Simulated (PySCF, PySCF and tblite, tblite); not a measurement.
**C₉H₁₈: conformers and averaged spectra**

Which conformers does C₉H₁₈ (`CCCC1CCCCC1`) populate, and what do their averaged NMR parameters look like?

Computed with tblite 0.8.0 (tight binding) and PySCF 2.14.0 (DFT, with response routines of our own); each step states its level. Atoms count from 0 throughout.

## 1. The molecule as given

27 atoms, charge 0, multiplicity 1; geometry from: MMFF94s geometry.

Bonds of the start (Å): C0–C1 1.51, C0–H10 1.10, C0–H11 1.09, C0–H9 1.10, C1–C2 1.53, C1–H12 1.11, C1–H13 1.10, C2–C3 1.53, C2–H14 1.09, C2–H15 1.11, C3–C4 1.52, C3–C8 1.55, C3–H16 1.11, C4–C5 1.52, C4–H17 1.11, C4–H18 1.10, C5–C6 1.52, C5–H19 1.11, C5–H20 1.10, C6–C7 1.52, C6–H21 1.10, C6–H22 1.08, C7–C8 1.53, C7–H23 1.09 and more.

## 2. GFN2-xTB relaxation, conformer 1

What the job is given:

```
{"job": {"xc": "GFN2-xTB", "basis": "xTB", "kind": "relax"}, "charge": 0, "multiplicity": 1}
C     -3.770300    -0.694700    -0.145900
C     -2.358200    -0.672100     0.376600
C     -1.428800     0.169600    -0.494700
C     -0.012600     0.340200     0.056200
C      0.773700     1.333100    -0.791000
C      2.205000     1.508800    -0.312200
C      2.941700     0.177400    -0.236000
C      2.184700    -0.822400     0.631600
C      0.743600    -1.010000     0.150200
H     -4.203700     0.317300    -0.166100
H     -4.418900    -1.310000     0.495500
H     -3.819000    -1.108800    -1.156100
H     -2.360800    -0.280800     1.419000
H     -1.985000    -1.709000     0.430600
H     -1.396800    -0.256700    -1.501100
H     -1.888300     1.170400    -0.598200
H     -0.086900     0.751100     1.082400
H      0.787600     0.989900    -1.842200
H      0.272400     2.313000    -0.783100
H      2.209000     1.983600     0.686600
H      2.745400     2.192300    -0.978500
H      3.943900     0.328600     0.181200
H      3.074000    -0.225100    -1.230200
H      2.168600    -0.492200     1.668900
H      2.695600    -1.789300     0.614400
H      0.733000    -1.493900    -0.829100
H      0.231400    -1.684100     0.840000
```

Command:

```console
> OMP_NUM_THREADS=1 python ens_run.py task.json out
```

This one command runs the whole study; its stages follow in the order run.

Standard output:

```text
step      E/eV     max force
  0    -774.94932    0.950
  1    -774.98744    0.165
  2    -774.99081    0.130
  3    -774.99603    0.100
  4    -774.99779    0.087
  5    -775.00054    0.084
  6    -775.00192    0.070
  7    -775.00322    0.082
  8    -775.00425    0.084
  9    -775.00545    0.076
 10    -775.00673    0.089
 11    -775.00807    0.075
 12    -775.00918    0.078
 13    -775.01002    0.058
 14    -775.01058    0.051
 15    -775.01095    0.040
 16    -775.01120    0.032
 17    -775.01120    0.032
 18    -775.01131    0.028
 19    -775.01159    0.023
 20    -775.01167    0.023
 21    -775.01192    0.024
 22    -775.01205    0.025
 23    -775.01219    0.020
 24    -775.01228    0.017
 25    -775.01236    0.016
 26    -775.01242    0.015
 27    -775.01248    0.018
 28    -775.01254    0.016
 29    -775.01260    0.015
 30    -775.01264    0.014
 31    -775.01268    0.015
 32    -775.01273    0.014
 33    -775.01278    0.015
 34    -775.01284    0.020
 35    -775.01289    0.015
 36    -775.01293    0.012
 37    -775.01296    0.012
 38    -775.01299    0.013
 39    -775.01302    0.013
 40    -775.01305    0.013
 41    -775.01308    0.013
 42    -775.01310    0.011
 43    -775.01313    0.013
 44    -775.01316    0.011
 45    -775.01319    0.015
 46    -775.01322    0.018
 47    -775.01328    0.017
 48    -775.01335    0.023
 49    -775.01343    0.019
 50    -775.01351    0.016
 51    -775.01358    0.019
 52    -775.01366    0.018
 53    -775.01376    0.018
 54    -775.01385    0.015
 55    -775.01391    0.016
 56    -775.01395    0.016
 57    -775.01399    0.014
 58    -775.01404    0.013
 59    -775.01408    0.015
 60    -775.01412    0.015
 61    -775.01416    0.011
 62    -775.01419    0.010
 63    -775.01420    0.009
 64    -775.01421    0.009
 65    -775.01423    0.007
 66    -775.01424    0.009
 67    -775.01425    0.009
 68    -775.01427    0.009
 69    -775.01428    0.008
 70    -775.01429    0.008
 71    -775.01431    0.009
 72    -775.01432    0.009
 73    -775.01434    0.007
 74    -775.01435    0.006
 75    -775.01436    0.006
 76    -775.01437    0.006
 77    -775.01438    0.007
 78    -775.01439    0.007
 79    -775.01440    0.007
 80    -775.01442    0.007
 81    -775.01442    0.006
 82    -775.01443    0.006
 83    -775.01444    0.007
 84    -775.01445    0.006
 85    -775.01445    0.005
 86    -775.01446    0.004
 87    -775.01446    0.004
```

Run time: 0.73 s. Hardware: 1 thread of Arm Neoverse V1, shared host.

Gain 0.065 eV; displacement 0.07 Å root mean square.

## 3. GFN2-xTB relaxation, conformer 2

What the job is given:

```
{"job": {"xc": "GFN2-xTB", "basis": "xTB", "kind": "relax"}, "charge": 0, "multiplicity": 1}
C      3.068600     0.222700     0.927400
C      2.419400    -1.048300     0.395600
C      1.372500    -0.818500    -0.670400
C      0.161100     0.063900    -0.264400
C     -0.606700    -0.538600     0.944100
C     -1.847600     0.287300     1.285400
C     -2.759500     0.478000     0.081700
C     -2.003700     1.078600    -1.094200
C     -0.774900     0.242200    -1.458100
H      3.461600     0.825700     0.113100
H      3.878600    -0.017400     1.608800
H      2.335700     0.831400     1.483800
H      3.208500    -1.680500    -0.014300
H      2.005600    -1.622200     1.237800
H      1.848100    -0.343600    -1.539600
H      0.996400    -1.792000    -1.001400
H      0.532100     1.052700     0.034500
H     -0.911600    -1.571400     0.707200
H      0.038500    -0.581300     1.827000
H     -1.524500     1.271400     1.670600
H     -2.396700    -0.196400     2.102700
H     -3.600100     1.127400     0.359700
H     -3.180300    -0.485900    -0.190800
H     -1.708700     2.091700    -0.857600
H     -2.677100     1.141600    -1.961100
H     -1.113400    -0.734700    -1.830100
H     -0.241800     0.742800    -2.277900
```

Standard output:

```text
step      E/eV     max force
  0    -774.92982    0.759
  1    -774.96055    0.213
  2    -774.96508    0.142
  3    -774.97068    0.103
  4    -774.97283    0.108
  5    -774.97532    0.094
  6    -774.97689    0.084
  7    -774.97850    0.071
  8    -774.97976    0.083
  9    -774.98086    0.088
 10    -774.98187    0.079
 11    -774.98298    0.068
 12    -774.98406    0.077
 13    -774.98487    0.062
 14    -774.98536    0.038
 15    -774.98536    0.038
 16    -774.98555    0.033
 17    -774.98604    0.026
 18    -774.98616    0.029
 19    -774.98650    0.030
 20    -774.98666    0.024
 21    -774.98682    0.022
 22    -774.98695    0.022
 23    -774.98712    0.026
 24    -774.98726    0.023
 25    -774.98737    0.024
 26    -774.98746    0.022
 27    -774.98755    0.017
 28    -774.98764    0.024
 29    -774.98773    0.023
 30    -774.98779    0.014
 31    -774.98783    0.014
 32    -774.98787    0.014
 33    -774.98791    0.014
 34    -774.98794    0.014
 35    -774.98797    0.012
 36    -774.98799    0.010
 37    -774.98802    0.010
 38    -774.98804    0.009
 39    -774.98805    0.008
 40    -774.98807    0.007
 41    -774.98808    0.007
 42    -774.98810    0.006
 43    -774.98811    0.007
 44    -774.98813    0.009
 45    -774.98816    0.011
 46    -774.98819    0.014
 47    -774.98825    0.017
 48    -774.98831    0.017
 49    -774.98839    0.017
 50    -774.98846    0.016
 51    -774.98851    0.015
 52    -774.98855    0.012
 53    -774.98859    0.012
 54    -774.98863    0.012
 55    -774.98866    0.012
 56    -774.98868    0.009
 57    -774.98870    0.007
 58    -774.98872    0.007
 59    -774.98873    0.007
 60    -774.98874    0.007
 61    -774.98875    0.008
 62    -774.98877    0.007
 63    -774.98878    0.008
 64    -774.98879    0.007
 65    -774.98880    0.008
 66    -774.98881    0.007
 67    -774.98883    0.007
 68    -774.98884    0.009
 69    -774.98885    0.008
 70    -774.98887    0.009
 71    -774.98888    0.009
 72    -774.98890    0.012
 73    -774.98892    0.009
 74    -774.98894    0.008
 75    -774.98895    0.006
 76    -774.98896    0.005
 77    -774.98896    0.006
 78    -774.98897    0.006
 79    -774.98898    0.007
 80    -774.98899    0.006
 81    -774.98900    0.006
 82    -774.98900    0.005
 83    -774.98901    0.006
 84    -774.98902    0.008
 85    -774.98902    0.007
 86    -774.98903    0.006
 87    -774.98904    0.007
 88    -774.98905    0.007
 89    -774.98906    0.008
 90    -774.98908    0.009
 91    -774.98909    0.010
 92    -774.98911    0.008
 93    -774.98912    0.007
 94    -774.98913    0.007
 95    -774.98914    0.007
 96    -774.98915    0.007
 97    -774.98915    0.006
 98    -774.98916    0.006
 99    -774.98917    0.005
100    -774.98917    0.006
101    -774.98918    0.006
102    -774.98919    0.005
103    -774.98919    0.006
104    -774.98920    0.006
105    -774.98920    0.006
106    -774.98921    0.005
107    -774.98921    0.004
```

Wall time 0.85 s (1 thread of Arm Neoverse V1, shared host).

Gain 0.059 eV; displacement 0.07 Å root mean square.

## 4. GFN2-xTB relaxation, conformer 3

What the job is given:

```
{"job": {"xc": "GFN2-xTB", "basis": "xTB", "kind": "relax"}, "charge": 0, "multiplicity": 1}
C      3.655100    -0.315500    -0.683600
C      2.188900    -0.424700    -0.252600
C      1.315000     0.558900    -0.995500
C     -0.192000     0.541300    -0.642100
C     -0.453100     0.917100     0.838300
C     -1.953200     0.946700     1.138400
C     -2.619500    -0.374700     0.789400
C     -2.346600    -0.778400    -0.649300
C     -0.851500    -0.814600    -0.962200
H      3.746800    -0.524900    -1.747400
H      4.264000    -1.029300    -0.135000
H      4.031600     0.689300    -0.488900
H      1.853200    -1.454700    -0.409300
H      2.145400    -0.247100     0.832500
H      1.681700     1.587400    -0.827200
H      1.401000     0.377300    -2.064100
H     -0.671800     1.300700    -1.258100
H      0.030000     0.198600     1.507200
H     -0.020500     1.907200     1.048000
H     -2.417900     1.759400     0.580700
H     -2.103000     1.175900     2.207700
H     -3.701300    -0.296200     0.962000
H     -2.243000    -1.153700     1.477900
H     -2.858800    -0.084700    -1.329700
H     -2.786000    -1.766100    -0.842200
H     -0.404900    -1.621000    -0.378200
H     -0.709500    -1.047600    -2.022400
```

Standard output:

```text
step      E/eV     max force
  0    -774.92895    0.796
  1    -774.95620    0.164
  2    -774.96013    0.128
  3    -774.96654    0.117
  4    -774.96867    0.111
  5    -774.97099    0.091
  6    -774.97224    0.074
  7    -774.97352    0.067
  8    -774.97452    0.070
  9    -774.97558    0.078
 10    -774.97677    0.090
 11    -774.97826    0.093
 12    -774.97978    0.075
 13    -774.98093    0.057
 14    -774.98160    0.051
 15    -774.98204    0.052
 16    -774.98238    0.041
 17    -774.98264    0.029
 18    -774.98264    0.029
 19    -774.98275    0.025
 20    -774.98295    0.020
 21    -774.98300    0.020
 22    -774.98313    0.016
 23    -774.98319    0.016
 24    -774.98325    0.014
 25    -774.98329    0.012
 26    -774.98333    0.011
 27    -774.98336    0.012
 28    -774.98340    0.011
 29    -774.98343    0.013
 30    -774.98347    0.011
 31    -774.98350    0.010
 32    -774.98353    0.009
 33    -774.98355    0.008
 34    -774.98357    0.007
 35    -774.98358    0.008
 36    -774.98360    0.009
 37    -774.98362    0.008
 38    -774.98363    0.007
 39    -774.98364    0.007
 40    -774.98366    0.009
 41    -774.98368    0.010
 42    -774.98370    0.011
 43    -774.98373    0.009
 44    -774.98375    0.008
 45    -774.98376    0.007
 46    -774.98377    0.007
 47    -774.98378    0.005
 48    -774.98379    0.005
 49    -774.98380    0.006
 50    -774.98381    0.008
 51    -774.98383    0.010
 52    -774.98385    0.009
 53    -774.98387    0.009
 54    -774.98388    0.009
 55    -774.98390    0.009
 56    -774.98391    0.008
 57    -774.98392    0.006
 58    -774.98392    0.004
 59    -774.98393    0.003
```

Wall time 0.48 s (1 thread of Arm Neoverse V1, shared host).

Gain 0.055 eV; displacement 0.05 Å root mean square.

## 5. GFN2-xTB relaxation, conformer 4

What the job is given:

```
{"job": {"xc": "GFN2-xTB", "basis": "xTB", "kind": "relax"}, "charge": 0, "multiplicity": 1}
C      3.285700    -0.403300     1.347200
C      2.220800    -0.690300     0.278700
C      1.134200     0.365900     0.287900
C      0.109500     0.207700    -0.876400
C     -0.850400     1.401400    -0.926300
C     -1.879000     1.412100     0.197300
C     -2.645800     0.102400     0.271100
C     -1.710500    -1.103700     0.351900
C     -0.696700    -1.107400    -0.792600
H      4.047100    -1.175100     1.343100
H      2.827900    -0.379800     2.345800
H      3.756200     0.561700     1.166600
H      2.703900    -0.735100    -0.684200
H      1.804800    -1.684600     0.485100
H      0.614300     0.371500     1.257700
H      1.594200     1.357400     0.202100
H      0.683600     0.188600    -1.802000
H     -0.285000     2.336900    -0.926000
H     -1.386200     1.376700    -1.885200
H     -2.571300     2.242300     0.055700
H     -1.375400     1.605300     1.160800
H     -3.290200     0.010200    -0.608200
H     -3.302300     0.116900     1.160700
H     -2.317900    -2.035100     0.302800
H     -1.195500    -1.112700     1.315700
H     -0.054000    -1.976500    -0.701500
H     -1.241800    -1.227000    -1.740000
```

Standard output:

```text
step      E/eV     max force
  0    -774.88606    0.902
  1    -774.92415    0.192
  2    -774.92842    0.165
  3    -774.93495    0.128
  4    -774.93816    0.111
  5    -774.94047    0.098
  6    -774.94147    0.068
  7    -774.94226    0.055
  8    -774.94293    0.065
  9    -774.94367    0.070
 10    -774.94453    0.065
 11    -774.94562    0.089
 12    -774.94689    0.094
 13    -774.94809    0.070
 14    -774.94898    0.050
 15    -774.94956    0.039
 16    -774.94956    0.039
 17    -774.94979    0.033
 18    -774.95019    0.024
 19    -774.95029    0.025
 20    -774.95043    0.019
 21    -774.95050    0.018
 22    -774.95056    0.014
 23    -774.95059    0.013
 24    -774.95063    0.012
 25    -774.95067    0.017
 26    -774.95072    0.018
 27    -774.95076    0.014
 28    -774.95079    0.013
 29    -774.95083    0.013
 30    -774.95087    0.014
 31    -774.95090    0.015
 32    -774.95093    0.011
 33    -774.95096    0.008
 34    -774.95098    0.009
 35    -774.95100    0.009
 36    -774.95102    0.008
 37    -774.95104    0.010
 38    -774.95107    0.011
 39    -774.95109    0.009
 40    -774.95111    0.008
 41    -774.95113    0.008
 42    -774.95115    0.009
 43    -774.95117    0.011
 44    -774.95120    0.011
 45    -774.95122    0.010
 46    -774.95124    0.009
 47    -774.95126    0.011
 48    -774.95129    0.014
 49    -774.95133    0.017
 50    -774.95136    0.016
 51    -774.95140    0.012
 52    -774.95143    0.012
 53    -774.95147    0.013
 54    -774.95152    0.018
 55    -774.95158    0.023
 56    -774.95167    0.023
 57    -774.95176    0.021
 58    -774.95183    0.014
 59    -774.95187    0.011
 60    -774.95189    0.010
 61    -774.95191    0.009
 62    -774.95193    0.008
 63    -774.95195    0.010
 64    -774.95198    0.012
 65    -774.95201    0.013
 66    -774.95204    0.013
 67    -774.95207    0.013
 68    -774.95211    0.014
 69    -774.95216    0.017
 70    -774.95222    0.024
 71    -774.95231    0.022
 72    -774.95239    0.018
 73    -774.95245    0.013
 74    -774.95249    0.015
 75    -774.95252    0.012
 76    -774.95254    0.009
 77    -774.95255    0.007
 78    -774.95256    0.009
 79    -774.95258    0.009
 80    -774.95259    0.007
 81    -774.95260    0.006
 82    -774.95261    0.006
 83    -774.95262    0.007
 84    -774.95263    0.006
 85    -774.95263    0.006
 86    -774.95264    0.006
 87    -774.95266    0.008
 88    -774.95267    0.010
 89    -774.95268    0.009
 90    -774.95269    0.008
 91    -774.95270    0.006
 92    -774.95271    0.008
 93    -774.95272    0.008
 94    -774.95273    0.006
 95    -774.95274    0.006
 96    -774.95275    0.007
 97    -774.95276    0.007
 98    -774.95277    0.007
 99    -774.95278    0.006
100    -774.95279    0.006
101    -774.95280    0.006
102    -774.95281    0.006
103    -774.95282    0.007
104    -774.95282    0.007
105    -774.95283    0.006
106    -774.95284    0.007
107    -774.95285    0.007
108    -774.95286    0.007
109    -774.95287    0.006
110    -774.95288    0.006
111    -774.95289    0.006
112    -774.95289    0.006
113    -774.95290    0.006
114    -774.95291    0.006
115    -774.95292    0.007
116    -774.95293    0.008
117    -774.95294    0.007
118    -774.95295    0.006
119    -774.95296    0.006
120    -774.95297    0.006
121    -774.95298    0.006
122    -774.95299    0.005
123    -774.95300    0.006
124    -774.95300    0.006
125    -774.95301    0.007
126    -774.95302    0.006
127    -774.95303    0.005
128    -774.95303    0.005
129    -774.95304    0.004
130    -774.95304    0.004
131    -774.95305    0.005
132    -774.95305    0.005
133    -774.95305    0.003
```

It took 1.1 s on 1 thread of Arm Neoverse V1, shared host.

Gain 0.067 eV; displacement 0.11 Å root mean square.

## 6. GFN2-xTB relaxation, conformer 5

What the job is given:

```
{"job": {"xc": "GFN2-xTB", "basis": "xTB", "kind": "relax"}, "charge": 0, "multiplicity": 1}
C     -2.985300     0.891900    -0.345300
C     -2.690900    -0.560200    -0.071500
C     -1.308600    -1.048200    -0.557600
C     -0.108800    -0.352600     0.102100
C      0.395100     0.842000    -0.698700
C      1.619800     1.488000    -0.069800
C      2.749000     0.481600     0.132100
C      2.277600    -0.729200     0.931100
C      1.044100    -1.376100     0.291800
H     -4.042500     1.110600    -0.092900
H     -2.843000     1.133300    -1.402500
H     -2.376000     1.554000     0.266200
H     -2.775200    -0.747900     1.025900
H     -3.453000    -1.179400    -0.545900
H     -1.282400    -2.115400    -0.362900
H     -1.266700    -0.932800    -1.638800
H     -0.401300    -0.008000     1.112800
H      0.649900     0.515500    -1.723900
H     -0.384600     1.606200    -0.800400
H      1.351200     1.928200     0.905300
H      1.976500     2.316700    -0.695300
H      3.583900     0.958200     0.659800
H      3.132100     0.159400    -0.828100
H      2.028500    -0.437400     1.953300
H      3.079400    -1.468300     0.993600
H      1.304000    -1.802700    -0.676100
H      0.707300    -2.201000     0.923200
```

Standard output:

```text
step      E/eV     max force
  0    -774.87092    0.958
  1    -774.91027    0.147
  2    -774.91392    0.125
  3    -774.91913    0.117
  4    -774.92134    0.120
  5    -774.92367    0.077
  6    -774.92500    0.077
  7    -774.92628    0.071
  8    -774.92739    0.074
  9    -774.92857    0.083
 10    -774.92974    0.086
 11    -774.93094    0.080
 12    -774.93204    0.073
 13    -774.93296    0.060
 14    -774.93364    0.045
 15    -774.93412    0.049
 16    -774.93448    0.046
 17    -774.93477    0.033
 18    -774.93477    0.033
 19    -774.93491    0.028
 20    -774.93522    0.024
 21    -774.93531    0.025
 22    -774.93563    0.026
 23    -774.93580    0.026
 24    -774.93597    0.029
 25    -774.93611    0.026
 26    -774.93624    0.021
 27    -774.93635    0.019
 28    -774.93645    0.019
 29    -774.93656    0.024
 30    -774.93668    0.023
 31    -774.93681    0.023
 32    -774.93694    0.022
 33    -774.93706    0.023
 34    -774.93720    0.022
 35    -774.93738    0.034
 36    -774.93758    0.038
 37    -774.93773    0.025
 38    -774.93783    0.020
 39    -774.93789    0.018
 40    -774.93795    0.019
 41    -774.93802    0.018
 42    -774.93809    0.017
 43    -774.93817    0.019
 44    -774.93826    0.022
 45    -774.93837    0.023
 46    -774.93849    0.024
 47    -774.93863    0.028
 48    -774.93876    0.028
 49    -774.93892    0.023
 50    -774.93909    0.028
 51    -774.93925    0.025
 52    -774.93939    0.028
 53    -774.93950    0.028
 54    -774.93961    0.023
 55    -774.93970    0.018
 56    -774.93978    0.016
 57    -774.93985    0.017
 58    -774.93991    0.014
 59    -774.93996    0.016
 60    -774.94003    0.016
 61    -774.94011    0.018
 62    -774.94020    0.019
 63    -774.94029    0.016
 64    -774.94035    0.015
 65    -774.94039    0.012
 66    -774.94042    0.010
 67    -774.94044    0.009
 68    -774.94046    0.009
 69    -774.94047    0.009
 70    -774.94049    0.009
 71    -774.94052    0.012
 72    -774.94055    0.015
 73    -774.94058    0.015
 74    -774.94061    0.010
 75    -774.94064    0.010
 76    -774.94067    0.010
 77    -774.94069    0.011
 78    -774.94071    0.012
 79    -774.94074    0.013
 80    -774.94078    0.016
 81    -774.94083    0.014
 82    -774.94087    0.013
 83    -774.94090    0.013
 84    -774.94094    0.014
 85    -774.94099    0.017
 86    -774.94105    0.016
 87    -774.94110    0.017
 88    -774.94114    0.016
 89    -774.94119    0.015
 90    -774.94124    0.019
 91    -774.94131    0.015
 92    -774.94136    0.016
 93    -774.94140    0.014
 94    -774.94144    0.012
 95    -774.94148    0.012
 96    -774.94151    0.012
 97    -774.94153    0.011
 98    -774.94156    0.012
 99    -774.94159    0.013
100    -774.94162    0.009
101    -774.94164    0.009
102    -774.94165    0.007
103    -774.94167    0.008
104    -774.94168    0.006
105    -774.94169    0.006
106    -774.94170    0.006
107    -774.94171    0.004
```

Run time: 0.93 s. Hardware: 1 thread of Arm Neoverse V1, shared host.

Relaxing gained 0.071 eV and moved the atoms by 0.12 Å on average (rms).

(Continued in part 2 of 4.)
